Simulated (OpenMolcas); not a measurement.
**A workflow on B**

Wanted: a series of 9 runs (ROHF/6-31G*, CASSCF(3,4)/6-31G*, CASPT2(3,4)/6-31G*, CASPT2[IPEA 0](3,4)/6-31G*, SC-NEVPT2(3,4)/6-31G*, PC-NEVPT2(3,4)/6-31G*, MC-PDFT[tPBE](3,4)/6-31G*, MC-PDFT[ftPBE](3,4)/6-31G*, and more) of B. 

Program for the calculation: OpenMolcas 26.06.

88 further runs of the same task are left out: 88 set aside as unsound or not needed.

## (1) The energy at ROHF/6-31G(d) (spherical functions) (run 1)

The input, step1.inp:

```
* B Hartree-Fock

&GATEWAY
 BasLib = $CurrDir
 Coord
 1
 angstrom
 B        0.000000       0.000000       0.000000
 Basis = 6-31Gs
 Group = NoSym

&SEWARD

&SCF
 UHF
 Spin = 2
 PrOrbitals = 1 1

&RASSCF
 FileOrb = $Project.UnaOrb
 Spin = 2
 Nactel = 1 0 0
 Inactive = 2
 Ras2 = 1
 OutOrbitals = Canonical
 OrbListing = Nothing
```

The basis set 6-31G* is read from a file made from the Basis Set Exchange's data (not shown).

Launch:

```sh
$ export MOLCAS_MEM=1860
$ pymolcas step1.inp > step1.log
```

Log, cut to the lines that bear on the results:

```text
--- Start Module: gateway ---
[...]
--- Stop Module: gateway /rc=_RC_ALL_IS_WELL_ ---
[...]
      Basis functions           14
[...]
--- Start Module: scf ---
[...]
       Convergence after   7 Iterations
[...]
::    Total SCF energy                                -24.5219719297
[...]
      Total spin, S                                     0.5018903055
[...]
--- Stop Module: scf /rc=_RC_ALL_IS_WELL_ ---
--- Start Module: rasscf ---
[...]
      Number of active orbitals                  1
[...]
      Spin quantum number                      0.5
[...]
      Active orbitals                            1
[...]
      Number of CSFs                             1
[...]
      Number of root(s) required                 1
[...]
      Convergence after  7 iterations
[...]
      printout of CI-coefficients larger than  0.05 for root  1
      energy=     -24.519364
      conf/sym  1     Coeff  Weight
             1  u   1.00000 1.00000
      Natural orbitals and occupation numbers for root  1
      sym 1:   1.000000
      ************************************************************************************************************************
      *                                                    Final results                                                     *
[...]
::    RASSCF root number  1 Total energy:    -24.51936373
[...]
      Total electronic charge=    5.000000
      Total            charge=   -0.000000
[...]
      Dipole Moment (debye):
      Origin of the operator (angstrom)=    0.0000    0.0000    0.0000
                   X= -1.1198E-17               Y=  1.1900E-16               Z= -1.6864E-16           Total=  2.0670E-16
      Quadrupole Moment (debye*angstrom):
[...]
--- Stop Module: rasscf /rc=_RC_ALL_IS_WELL_ ---
[...]
```

Wall time 3.3 s (1 thread of AMD EPYC 7R43 (Zen 3), shared host); peak memory 0.37 GiB.

## (2) The B atom: the energy at CASSCF(3,4)/6-31G(d) (spherical functions) (run 2)

The input, step2.inp:

```
>>> EXPORT MOLCAS_PRINT=2

&GATEWAY
  BasLib=$CurrDir
  Coord
  1
  angstrom
  B        0.000000       0.000000       0.000000
  Basis=6-31Gs
  Group=NoSym

&SEWARD

&RASSCF
  FileOrb=$CurrDir/step1.RasOrb
  Spin=2
  Nactel=3 0 0
  Inactive=1
  Ras2=4
  OrbListing=Nothing
  OrbAppear=Compact
```

The basis set 6-31G* is read from a file made from the Basis Set Exchange's data (not shown).

Run the same way, it converges to -24.55394 Eh (log not shown).

Runs 3 to 6 aren't shown in full; the table further down has their settings and results.

## (3) The B atom: a single-point energy at MC-PDFT[tPBE](3,4)/6-31G(d) (spherical functions) (run 7)

The input, step7.inp:

```
&GATEWAY
 BasLib
 $CurrDir
 Coord
 1
 angstrom
 B        0.000000       0.000000       0.000000
 Basis
 6-31Gs
 Group
 NoSym

&SEWARD

&RASSCF
 FileOrb
 $CurrDir/step2.RasOrb
 Spin
 2
 Nactel
 3 0 0
 Inactive
 1
 Ras2
 4
 OrbListing
 Nothing
 OrbAppear
 Compact

&MCPDFT
 KSDFT
 T:PBE
```

The basis set 6-31G* is read from a file made from the Basis Set Exchange's data (not shown).

Launch:

```sh
$ export MOLCAS_MEM=1860
$ pymolcas step7.inp > step7.log
```

Log, cut to the lines that bear on the results:

```text
--- Start Module: gateway ---
[...]
--- Stop Module: gateway /rc=_RC_ALL_IS_WELL_ ---
[...]
      Basis functions           14
[...]
--- Start Module: rasscf ---
[...]
      Number of active orbitals                  4
[...]
      Spin quantum number                      0.5
[...]
      Active orbitals                            4
[...]
      Number of CSFs                            20
[...]
      Number of root(s) required                 1
[...]
      Convergence after  4 iterations
[...]
      printout of CI-coefficients larger than  0.05 for root  1
      energy=     -24.553942
      conf/sym  1111     Coeff  Weight
             1  2u00  -0.97178 0.94436
            15  0u20  -0.16680 0.02782
            18  0u02  -0.16680 0.02782
      Natural orbitals and occupation numbers for root  1
      sym 1:   1.888712   1.000000   0.055644   0.055644
      ************************************************************************************************************************
      *                                                    Final results                                                     *
[...]
::    RASSCF root number  1 Total energy:    -24.55394238
[...]
      Total electronic charge=    5.000000
      Total            charge=   -0.000000
[...]
      Dipole Moment (debye):
      Origin of the operator (angstrom)=    0.0000    0.0000    0.0000
                   X= -2.7053E-15               Y= -1.1762E-14               Z= -3.2424E-14           Total=  3.4597E-14
      Quadrupole Moment (debye*angstrom):
[...]
--- Stop Module: rasscf /rc=_RC_ALL_IS_WELL_ ---
--- Start Module: mcpdft ---
[...]
 ###    WARNING: Deprecation warning: KSDF should be replaced                ###
 ###    with FUNC keyword                                                    ###
 ###############################################################################
[...]
::    MCPDFT root number  1 Total energy:    -24.60355699
--- Stop Module: mcpdft /rc=_RC_ALL_IS_WELL_ ---
[...]
```

Wall time 3.3 s (1 thread of AMD EPYC 7R43 (Zen 3), shared host); peak memory 0.37 GiB.

Run 8 isn't shown in full; the table further down has it.

## (4) The B atom: a single-point energy at MRCI(3,4)/6-31G(d) (spherical functions) (run 9)

The input, step9.inp:

```
* B MRCI
&GATEWAY
BASLIB = $CurrDir
COORD
1
angstrom
B        0.000000       0.000000       0.000000
BASIS = 6-31Gs
GROUP = NoSym
&SEWARD
&RASSCF
FILEORB = $CurrDir/step2.RasOrb
SPIN = 2
NACTEL = 3 0 0
INACTIVE = 1
RAS2 = 4
ORBLISTING = Nothing
ORBAPPEAR = Compact
&MOTRA
LUMORB
FROZEN = 1
&GUGA
ELECTRONS = 3
SPIN = 2
INACTIVE = 0
ACTIVE = 4
CIALL = 1
&MRCI
SDCI
```

The basis set 6-31G* is read from a file made from the Basis Set Exchange's data (not shown).

Run the same way, it converges to -24.57951 Eh (log not shown).

## (5) The series

```tsv
run	level	active rule	inactive	energy (Eh)	dipole moment (D) of the reference	wall time
1	ROHF/6-31G* (spherical functions)	–	–	-24.519364	0.00	3.3 s
2	CASSCF(3,4)/6-31G* (spherical functions)	full valence	1	-24.553942	0.00	2.5 s
3	CASPT2(3,4)/6-31G* (spherical functions)	full valence	1	-24.573151	0.00	2.5 s
4	CASPT2[IPEA 0](3,4)/6-31G* (spherical functions)	full valence	1	-24.575345	0.00	2.5 s
5	SC-NEVPT2(3,4)/6-31G* (spherical functions)	full valence	1	-24.573157	0.00	2.6 s
6	PC-NEVPT2(3,4)/6-31G* (spherical functions)	full valence	1	-24.573186	0.00	2.6 s
7	MC-PDFT[tPBE](3,4)/6-31G* (spherical functions)	full valence	1	-24.603557	0.00	3.3 s
8	MC-PDFT[ftPBE](3,4)/6-31G* (spherical functions)	full valence	1	-24.613388	0.00	3.3 s
9	MRCI(3,4)/6-31G* (spherical functions)	full valence	1	-24.579511	0.00	3.3 s
```

## (6) Summary of results

| quantity | value |
| --- | --- |
| B atom, run 9: total energy | -24.57951 Eh |
| B atom, run 9: dipole moment (CASSCF density) | 0.00 D |

Below the ROHF energy at the same shape and in the same basis (6-31G*): CASSCF(3,4) -34.6 mEh; CASPT2(3,4) -53.8 mEh; CASPT2[IPEA 0](3,4) -56.0 mEh; SC-NEVPT2(3,4) -53.8 mEh; PC-NEVPT2(3,4) -53.8 mEh; MRCI(3,4) -60.1 mEh. Active-space methods hold only the correlation inside their space unless a perturbation or CI step follows. All runs together took 26 s, the longest 3.3 s.
